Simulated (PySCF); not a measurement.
# CH6FNOSi (SMILES NC(F)O[SiH3]): MP2/6-31G(d) (spherical functions, max memory mb 1860)

What is the vertical singlet–triplet gap of CH6FNOSi at MP2/6-31G* (spherical functions, max memory mb 1860)? The job is set up through a Python script.

The results are computed with PySCF 2.14.0.

## Step 1: The structure to begin with

CH6FNOSi: 11 atoms, total charge 0, spin state singlet. SMILES: `NC(F)O[SiH3]`. Geometry: relaxed at PBE0-D4/def2-TZVP. This is one conformer, not always the lowest.

Bond lengths: N1–C2 1.398 Å, C2–F3 1.415 Å, C2–O4 1.367 Å, O4–Si5 1.661 Å, N1–H6 1.012 Å, N1–H7 1.010 Å, C2–H8 1.096 Å, Si5–H9 1.482 Å, Si5–H10 1.480 Å, Si5–H11 1.487 Å. Some angles: N1–C2–F3 112.5°, N1–C2–O4 109.5°, F3–C2–O4 107.4°, C2–O4–Si5 123.4°, N1–C2–H8 110.8°, F3–C2–H8 104.0°, O4–C2–H8 112.6°, C2–N1–H6 111.1°, C2–N1–H7 111.8°, O4–Si5–H9 111.8°.

## Step 2: The energy at MP2/6-31G(d) (spherical functions, max memory mb 1860)

File input.py:

```python
from pyscf import gto, scf, mp

mol = gto.Mole()
mol.atom = [
    ('N', (-0.144000, -1.360100, 1.536300)),
    ('C', (0.302100, -0.710900, 0.381400)),
    ('F', (-0.130800, -1.354100, -0.802100)),
    ('O', (-0.189100, 0.564500, 0.355900)),
    ('Si', (-0.073700, 1.562200, -0.966600)),
    ('H', (-1.151700, -1.310600, 1.615900)),
    ('H', (0.167600, -2.320000, 1.570800)),
    ('H', (1.396100, -0.741800, 0.315100)),
    ('H', (-1.091700, 1.236800, -1.993000)),
    ('H', (-0.305800, 2.924600, -0.436400)),
    ('H', (1.286400, 1.452300, -1.556700)),
]
mol.spin = 0
mol.verbose = 3
mol.max_memory = 1860
mol.charge = 0
mol.basis = '6-31g*'
mol.build()

mf = scf.RHF(mol)
mf.conv_tol = 1e-10
mf.kernel()
if not mf.converged:
    mf = mf.newton().run(mf.mo_coeff, mf.mo_occ)

pt = mp.MP2(mf, frozen=9).run()
e_tot = pt.e_tot
print('Final energy', e_tot)
```

Launch:

```bash
$ OMP_NUM_THREADS=1 python input.py
```

Standard output:

```text
converged SCF energy = -559.05532635872
E(RMP2) = -559.765614443259  E_corr = -0.710288084538989
E(SCS-RMP2) = -559.748997646421  E_corr = -0.693671287700816
Final energy -559.7656144432592
```

Wall time 3.6 s (1 thread of Arm Neoverse N1, shared host); peak memory 0.2 GiB.

## Step 3: The triplet at the same level

File job.py:

```python
from pyscf import gto, scf, mp

mol = gto.Mole()
mol.atom = '''
N       -0.144000      -1.360100       1.536300
C        0.302100      -0.710900       0.381400
F       -0.130800      -1.354100      -0.802100
O       -0.189100       0.564500       0.355900
Si      -0.073700       1.562200      -0.966600
H       -1.151700      -1.310600       1.615900
H        0.167600      -2.320000       1.570800
H        1.396100      -0.741800       0.315100
H       -1.091700       1.236800      -1.993000
H       -0.305800       2.924600      -0.436400
H        1.286400       1.452300      -1.556700
'''
mol.basis = '6-31g*'
mol.max_memory = 1860
mol.spin = 2
mol.verbose = 3
mol.charge = 0
mol.build()

mf = scf.UHF(mol)
mf.conv_tol = 1e-10
mf.kernel()
if not mf.converged:
    mf = mf.newton().run(mf.mo_coeff, mf.mo_occ)

pt = mp.MP2(mf, frozen=9).run()
e_final = pt.e_tot
print('E(%s) = %.9f' % ('MP2', e_final))
```

Launch:

```bash
$ OMP_NUM_THREADS=1 python job.py
```

Standard output:

```text
WARN: HOMO 0.0731877915139338 >= LUMO -0.316627354107904

WARN: HOMO -0.0243115476404032 >= LUMO -0.294161582734745

WARN: HOMO -0.0335156536374939 >= LUMO -0.135237488213007

WARN: HOMO -0.0340680544607226 >= LUMO -0.103005474651982

WARN: HOMO -0.0378941034491942 >= LUMO -0.0798769317579389

WARN: HOMO -0.0394504685206232 >= LUMO -0.0674830049349344

WARN: HOMO -0.0412614045415718 >= LUMO -0.0584199583021263

WARN: HOMO -0.0499064363534716 >= LUMO -0.0897006724459048

WARN: HOMO -0.0974477294612517 >= LUMO -0.154763089019082

WARN: HOMO -0.0670831830795731 >= LUMO -0.121481588177993

WARN: HOMO -0.0609894764597594 >= LUMO -0.118762619641386

WARN: HOMO -0.0626008689008097 >= LUMO -0.123033090964539

WARN: HOMO -0.0691460548533662 >= LUMO -0.129466684133797

WARN: HOMO -0.0693584580182076 >= LUMO -0.129994766294408

WARN: HOMO -0.0601118621280818 >= LUMO -0.119436326067213

WARN: HOMO -0.0397622746093527 >= LUMO -0.0857853569341951

WARN: HOMO -0.0418024854163006 >= LUMO -0.104222472482115

WARN: HOMO -0.0657891913577595 >= LUMO -0.141768413362183

WARN: HOMO -0.0780659659442051 >= LUMO -0.155530211783256

WARN: HOMO -0.0694094684277045 >= LUMO -0.147116025996765

WARN: HOMO -0.0660790037236318 >= LUMO -0.145595205939968

WARN: HOMO -0.0668378326196426 >= LUMO -0.146779618480764

WARN: HOMO -0.0563620987506717 >= LUMO -0.136749066856324

WARN: HOMO -0.0590641912869114 >= LUMO -0.138127961027445

WARN: HOMO -0.0427257426261241 >= LUMO -0.118362233021041

WARN: HOMO -0.0392900890639187 >= LUMO -0.106012130627998

WARN: HOMO -0.0592034048249412 >= LUMO -0.141655646875255

WARN: HOMO -0.0579130681488618 >= LUMO -0.140244589038247

WARN: HOMO -0.0589915375796646 >= LUMO -0.141663162378356

WARN: HOMO -0.059043277031678 >= LUMO -0.141178922227753

WARN: HOMO -0.0573778719532441 >= LUMO -0.136985458602763

WARN: HOMO -0.0554122986680214 >= LUMO -0.135877934817042

WARN: HOMO -0.054706599127341 >= LUMO -0.130528514060521

WARN: HOMO -0.0552905091272535 >= LUMO -0.0958709236586182

WARN: HOMO -0.0595121312183018 >= LUMO -0.125796699580336

WARN: HOMO -0.0593732205336006 >= LUMO -0.108180221712838

WARN: HOMO -0.0611047270602039 >= LUMO -0.112954209147122

WARN: HOMO -0.0617063244649949 >= LUMO -0.111890745612409

WARN: HOMO -0.0545867528303021 >= LUMO -0.10783697437195

WARN: HOMO -0.0439916764117325 >= LUMO -0.0848110123234989

WARN: HOMO -0.0283209473230581 >= LUMO -0.0817087651300237

WARN: HOMO -0.0428270883721713 >= LUMO -0.0743951708859929

WARN: HOMO -0.0619095708095534 >= LUMO -0.126297968728065

WARN: HOMO -0.067552016189012 >= LUMO -0.141103563598444

WARN: HOMO -0.0527443561835335 >= LUMO -0.106603289234847

WARN: HOMO -0.0500789329527591 >= LUMO -0.100804760806922

WARN: HOMO -0.0538701803234605 >= LUMO -0.105594073437435

WARN: HOMO -0.0504106680492127 >= LUMO -0.102210758053468

WARN: HOMO -0.0523886923576105 >= LUMO -0.110538275054759

WARN: HOMO -0.051854257492284 >= LUMO -0.083777791032464

SCF not converged.
SCF energy = -558.737103734696 after 50 cycles  <S^2> = 2.0145557  2S+1 = 3.0096882

WARN: HOMO -0.0385980860699755 >= LUMO -0.0611199683723577

converged SCF energy = -558.767849135014  <S^2> = 2.0093418  2S+1 = 3.0062214
E(UMP2) = -559.451255060644  E_corr = -0.683405925630046
E(SCS-UMP2) = -559.433131580228  E_corr = -0.665282445214042
E(MP2) = -559.451255061
```

Run time: 12 s. Hardware: 1 thread of Arm Neoverse N1, shared host; peak memory 0.22 GiB.

## Step 4: Results

Level: MP2/6-31G* (spherical functions, max memory mb 1860), 9 core orbitals frozen.

```
                                                           quantity          value
                                              singlet: total energy  -559.76561 Eh
                      singlet: dipole moment (Hartree–Fock density)         0.73 D
                       singlet: HOMO energy (Hartree–Fock orbitals)      -11.90 eV
                       singlet: LUMO energy (Hartree–Fock orbitals)        3.92 eV
                     singlet: HOMO–LUMO gap (Hartree–Fock orbitals)       15.82 eV
               singlet: correlation energy (9 core orbitals frozen)     -710.3 mEh
                                              triplet: total energy  -559.45126 Eh
                      triplet: dipole moment (Hartree–Fock density)         3.10 D
triplet: HOMO energy (Hartree–Fock orbitals) (highest over α and β)       -2.18 eV
 triplet: LUMO energy (Hartree–Fock orbitals) (lowest over α and β)        0.09 eV
               triplet: correlation energy (9 core orbitals frozen)     -683.4 mEh
                         triplet: ⟨S²⟩ of the reference determinant          2.009
                   vertical energy of the triplet above the singlet       8.554 eV
```

**Reading.** At this shape the triplet lies 8.55 eV (825 kJ/mol) above the singlet.
